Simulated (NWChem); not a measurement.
Molecule: ethylene glycol (C₂H₆O₂); SMILES OCCO

```xyz
10

O     -0.5831    -1.3076    -0.1812
C      0.5992    -0.6760     0.2547
C      0.5553     0.7329    -0.2941
O     -0.5948     1.3990     0.1348
H     -0.7096    -2.1191     0.3178
H      0.6451    -0.6296     1.3599
H      1.5076    -1.1991    -0.1046
H      1.4342     1.2977     0.0561
H      0.6160     0.6830    -1.4015
H     -1.3174     0.7746    -0.0138
```
Atoms are numbered in this order, from 1.

Program: NWChem. Geometry: optimised at PBE0/def2-SVP. Solvent water, SMD (1 M gas to 1 M solution), gas-phase geometry.

```tsv
level	basis functions	solvation free energy (kcal/mol)	cavity-dispersion-structure term (kcal/mol)	dipole in solution (D)
B3LYP/STO-3G	26	-3.9	2.5	2.42
B3LYP/def2-SVP	86	-7.4	2.5	3.25
B3LYP/def2-SVPD	134	-8.1	2.5	(withheld)
B3LYP/def2-TZVP	160	-8.0	2.5	3.42
B3LYP/def2-TZVPD	208	-7.7	2.5	3.45
B3LYP/def2-TZVPP	208	-7.7	2.5	3.39
```

Question: Some entries are withheld; supply them.

Answer: 
- B3LYP/def2-SVPD, dipole in solution (D): 3.54
